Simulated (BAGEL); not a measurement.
**BHSClF (SMILES FB(S)Cl) at HF/STO-3G (density fitting with qzvpp-jkfit)**

What is the vertical singlet–triplet gap of BHSClF at HF/STO-3G (density fitting with qzvpp-jkfit)? 

The calculation is run with BAGEL 1.2.2.

30 further runs of the same task are left out: 30 set aside as unsound or not needed.

## Step 1: The structure to begin with

The species is BHSClF (5 atoms), meant as a singlet with charge 0. SMILES: `FB(S)Cl`. The coordinates come from a PBE0-D4/def2-TZVP relaxation. This is one conformer, not always the lowest.

Bond lengths: F1–B2 1.319 Å, B2–S3 1.794 Å, B2–Cl4 1.749 Å, S3–H5 1.344 Å. Angles: F1–B2–S3 121.9°, F1–B2–Cl4 118.8°, S3–B2–Cl4 119.3°, B2–S3–H5 95.1°.

## Step 2: The energy at HF/STO-3G (density fitting with qzvpp-jkfit)

hf.json

```json
{ "bagel" : [

{
  "title" : "molecule",
  "basis" : "sto-3g",
  "df_basis" : "qzvpp-jkfit",
  "angstrom" : true,
  "geometry" : [
    { "atom" : "F", "xyz" : [   -0.530000,   -1.166500,    0.714900 ] },
    { "atom" : "B", "xyz" : [   -0.425100,   -0.151000,   -0.119600 ] },
    { "atom" : "S", "xyz" : [    1.059600,    0.851000,   -0.211000 ] },
    { "atom" : "Cl", "xyz" : [   -1.776300,    0.224400,   -1.165000 ] },
    { "atom" : "H", "xyz" : [    1.721700,    0.168500,    0.739200 ] }
  ]
},
{ "title" : "hf" },
{ "title" : "print", "file" : "orbitals.molden", "orbitals" : true }

]}
```

The run is started by

```bash
$ BAGEL_NUM_THREADS=1 BAGEL hf.json > hf.out
```

What it wrote:

```text
* using 1 threads per process

  ===============================================================
  ===============================================================

  *** Geometry ***

  { "atom" : "F", "xyz" : [     -1.001555,     -2.204366,      1.350965 ] },
  { "atom" : "B", "xyz" : [     -0.803323,     -0.285349,     -0.226011 ] },
  { "atom" : "S", "xyz" : [      2.002354,      1.608157,     -0.398732 ] },
  { "atom" : "Cl", "xyz" : [     -3.356721,      0.424055,     -2.201531 ] },
  { "atom" : "H", "xyz" : [      3.253541,      0.318419,      1.396886 ] },

  Number of auxiliary basis functions:      426

  Since a DF basis is specified, we compute 2- and 3-index integrals:
    o Being stored without compression. Storage requirement is 0.003 GB

  Number of basis functions:       29
  Number of electrons      :       48

    * METHOD: MOLECULE                             0.13

  *** RHF ***

  === Nuclear Repulsion ===
   184.4371123517

      * DIIS with orbital gradients will be used.

  === RHF iteration (sto-3g) ===
      0       -970.77840300          0.01865753           0.02
      1       -970.87347211          0.00586976           0.02
      2       -970.88231134          0.00081278           0.02
      3       -970.88261565          0.00009183           0.02
      4       -970.88262089          0.00002758           0.02
      5       -970.88262132          0.00000703           0.02
      6       -970.88262135          0.00000162           0.02
      7       -970.88262135          0.00000042           0.02
      8       -970.88262135          0.00000013           0.02
      9       -970.88262135          0.00000004           0.02
     10       -970.88262135          0.00000001           0.02
     11       -970.88262135          0.00000000           0.02
    * SCF iteration converged.

    * Permanent dipole moment:
           (   -0.732685,     0.218613,    -0.580310) a.u.

    * METHOD: HF                                   0.33

    * METHOD: PRINT                                0.00

  ===============================================================
```

Wall time 0.7 s (1 thread of Arm Neoverse V2, shared host).

## Step 3: The triplet at the same level

calc.json

```json
{ "bagel": [

{
  "title": "molecule",
  "basis": "sto-3g",
  "df_basis": "qzvpp-jkfit",
  "angstrom": "true",
  "geometry": [
    { "atom": "F", "xyz": [      -0.530000,      -1.166500,       0.714900 ] },
    { "atom": "B", "xyz": [      -0.425100,      -0.151000,      -0.119600 ] },
    { "atom": "S", "xyz": [       1.059600,       0.851000,      -0.211000 ] },
    { "atom": "Cl", "xyz": [      -1.776300,       0.224400,      -1.165000 ] },
    { "atom": "H", "xyz": [       1.721700,       0.168500,       0.739200 ] }
  ]
},

{
  "title": "uhf",
  "nopen": 2
},

{
  "title": "print",
  "file": "orbitals.molden",
  "orbitals": "true"
}

]}
```

The run is started by

```bash
$ BAGEL_NUM_THREADS=1 BAGEL calc.json > calc.out
```

What it wrote:

```text
* using 1 threads per process

  ===============================================================
  ===============================================================

  *** Geometry ***

  { "atom" : "F", "xyz" : [     -1.001555,     -2.204366,      1.350965 ] },
  { "atom" : "B", "xyz" : [     -0.803323,     -0.285349,     -0.226011 ] },
  { "atom" : "S", "xyz" : [      2.002354,      1.608157,     -0.398732 ] },
  { "atom" : "Cl", "xyz" : [     -3.356721,      0.424055,     -2.201531 ] },
  { "atom" : "H", "xyz" : [      3.253541,      0.318419,      1.396886 ] },

  Number of auxiliary basis functions:      426

  Since a DF basis is specified, we compute 2- and 3-index integrals:
    o Being stored without compression. Storage requirement is 0.003 GB

  Number of basis functions:       29
  Number of electrons      :       48

    * METHOD: MOLECULE                             0.13

  *** Open-shell HF ***

  === Nuclear Repulsion ===
   184.4371123517

      * DIIS with orbital gradients will be used.

  === UHF iteration (sto-3g) ===
      0       -970.59114539          0.02590518           0.04
      1       -970.66037345          0.00560136           0.04
      2       -970.66410836          0.00149550           0.04
      3       -970.66454871          0.00042595           0.04
      4       -970.66464812          0.00013016           0.04
      5       -970.66467867          0.00004041           0.04
      6       -970.66468400          0.00001018           0.04
      7       -970.66468461          0.00000315           0.04
      8       -970.66468474          0.00000075           0.04
      9       -970.66468477          0.00000019           0.04
     10       -970.66468477          0.00000007           0.04
     11       -970.66468477          0.00000004           0.04
     12       -970.66468477          0.00000001           0.04
     13       -970.66468477          0.00000000           0.04
    * SCF iteration converged.

    * S^2 (UHF) is 2.0123

    * Permanent dipole moment:
           (   -2.633783,    -0.828990,    -0.669669) a.u.

    * METHOD: UHF                                  0.66

    * METHOD: PRINT                                0.00

  ===============================================================
```

Run time: 1.1 s. Hardware: 1 thread of Arm Neoverse V2, shared host.

## Step 4: Summary of results

Level: HF/STO-3G (density fitting with qzvpp-jkfit).

| quantity | value |
| --- | --- |
| singlet: total energy | -970.88262 Eh |
| singlet: dipole moment | 2.44 D |
| singlet: HOMO energy | -8.58 eV |
| singlet: LUMO energy | 7.05 eV |
| singlet: HOMO–LUMO gap | 15.63 eV |
| triplet: total energy | -970.66468 Eh |
| triplet: dipole moment | 7.22 D |
| triplet: ⟨S²⟩ | 2.012 |
| vertical energy of the triplet above the singlet | 5.930 eV |

What this shows: At this shape the triplet lies 5.93 eV (572 kJ/mol) above the singlet. In a minimal basis such a difference can be off by several eV, whatever the method.
